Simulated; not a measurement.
# SiH4O2 (SMILES O[SiH2]O) at r2SCAN/def2-SVPD

What is the electronic atomisation energy of SiH4O2 at r2SCAN/def2-SVPD? 

Program for the calculation: unnamed code.

38 further runs of the same task are left out: 38 set aside as unsound or not needed.

### 1 Starting point

The species is SiH4O2 (7 atoms), meant as a singlet with charge 0. SMILES: `O[SiH2]O`. The coordinates come from a PBE0-D4/def2-TZVP relaxation. This is one conformer, not always the lowest.

Bond lengths: O1–Si2 1.642 Å, Si2–O3 1.642 Å, O1–H4 0.958 Å, Si2–H5 1.481 Å, Si2–H6 1.481 Å, O3–H7 0.958 Å. Angles: O1–Si2–O3 113.5°, O1–Si2–H5 111.5°, O1–Si2–H6 103.9°, O3–Si2–H5 103.9°, O3–Si2–H6 111.5°, Si2–O1–H4 117.7°, Si2–O3–H7 117.7°, H5–Si2–H6 112.9°.

### 2 A single-point energy at r2SCAN/def2-SVPD

The input, input.yaml:

```yaml
crystal:
  periodic: [false, false, false]
  atoms:
    - {symbol: O, position_ang: [-1.385150, -0.243860, -0.354380]}
    - {symbol: Si, position_ang: [0.051410, 0.422210, 0.079240]}
    - {symbol: O, position_ang: [1.274030, -0.668570, 0.183160]}
    - {symbol: H, position_ang: [-1.456660, -0.615580, -1.234790]}
    - {symbol: H, position_ang: [0.526670, 1.393040, -0.933360]}
    - {symbol: H, position_ang: [-0.229300, 1.048860, 1.391580]}
    - {symbol: H, position_ang: [1.219010, -1.336090, 0.868560]}
basis:
  gaussian: {orbitals: def2-SVPD}
output: {orbitals: {seedname: orbitals}}
hamiltonian: {xc: {name: r2SCAN}}
accuracy: high
```

Launch:

```sh
$ dft run input.yaml --threads 1 --pin off --max-ram 3480MiB --events-out events.jsonl --progress --plain --runs-dir runs
```

Standard output:

```text
Warning: RAYON_NUM_THREADS=1 ignored (pool sized by the plan → 1); use --threads N
Functional definition: r2SCAN
  name "r2SCAN"
  parameter k0 = 0.174
  parameter k1 = 0.065
  parameter a1 = 4.9479
  exchange = r2scan_x(k0 = k0, k1 = k1, a1 = a1)
  correlation = r2scan_c
1993 factors; integrals over basis functions are off by at most 3.4e-9 eV
mean field evaluation 1: about -12021.9794 eV, gradient 7.3e1 eV
mean field evaluation 2: about -11994.8554 eV, gradient 1.4e2 eV
mean field evaluation 4: about -12031.0298 eV, gradient 1.7e0 eV
mean field evaluation 8: about -12031.0375 eV, gradient 7.4e-2 eV
mean field evaluation 16: about -12031.0375 eV, gradient 1.9e-6 eV
mean field -12031.03748404 eV, -442.1324726083 hartree, gradient 1.3e-8 eV, S^2 0.000000; 0 other end points of the search recorded, 0 dependent functions left out
reference -12031.03748502 eV, -442.1324726446 hartree; 17, 17 occupied and 85, 85 virtual orbitals, 1993 factors
Total energy: -12031.03748502 eV, -442.1324726446 hartree
```

It took 5.4 s on 1 thread of Intel Xeon 6975P-C (Granite Rapids), shared host; peak memory 0.31 GiB.

### 3 The H atom, same level

The input, run.yaml:

```yaml
crystal:
  periodic: [false, false, false]
  atoms:
    - {symbol: H, position_ang: [0.000000, 0.000000, 0.000000]}
basis:
  gaussian:
    orbitals: def2-SVPD
magnetization:
  spin_polarized: true
  initial_magnetization: 1
hamiltonian:
  xc: r2scan
accuracy: high
```

Run the same way, it converges to -0.49921 Eh (log not shown).

### 4 The O atom

The input, run.yaml:

```yaml
crystal:
  periodic: [false, false, false]
  atoms:
    - symbol: O
      position_ang: [0.000000, 0.000000, 0.000000]
basis:
  gaussian: {orbitals: def2-SVPD}
hamiltonian: {xc: r2scan}
magnetization: {spin_polarized: true, initial_magnetization: 2}
accuracy: high
```

Run the same way, it converges to -74.97041 Eh (log not shown).

### 5 The Si atom at the same level

The input, molecule.yaml:

```yaml
crystal:
  periodic: [false, false, false]
  atoms:
    - symbol: Si
      position_ang: [0.000000, 0.000000, 0.000000]
basis:
  gaussian:
    orbitals: def2-SVPD
magnetization:
  spin_polarized: true
  initial_magnetization: 2
hamiltonian:
  xc: {name: r2SCAN}
accuracy: high
```

Run the same way, it converges to -289.24569 Eh (log not shown).

### 6 Outcome

Level: r2SCAN/def2-SVPD.

```
                     quantity          value
       molecule: total energy  -442.13247 Eh
        molecule: HOMO energy       -7.81 eV
        molecule: LUMO energy       -0.04 eV
      molecule: HOMO–LUMO gap        7.76 eV
         H atom: total energy    -0.49921 Eh
                 H atom: ⟨S²⟩          0.750
         O atom: total energy   -74.97041 Eh
                 O atom: ⟨S²⟩          2.005
        Si atom: total energy  -289.24569 Eh
                Si atom: ⟨S²⟩          2.009
electronic atomisation energy      25.827 eV
```

What this shows: Taking the molecule apart into free atoms costs 25.83 eV (596 kcal/mol), before zero-point energy and without spin-orbit coupling.
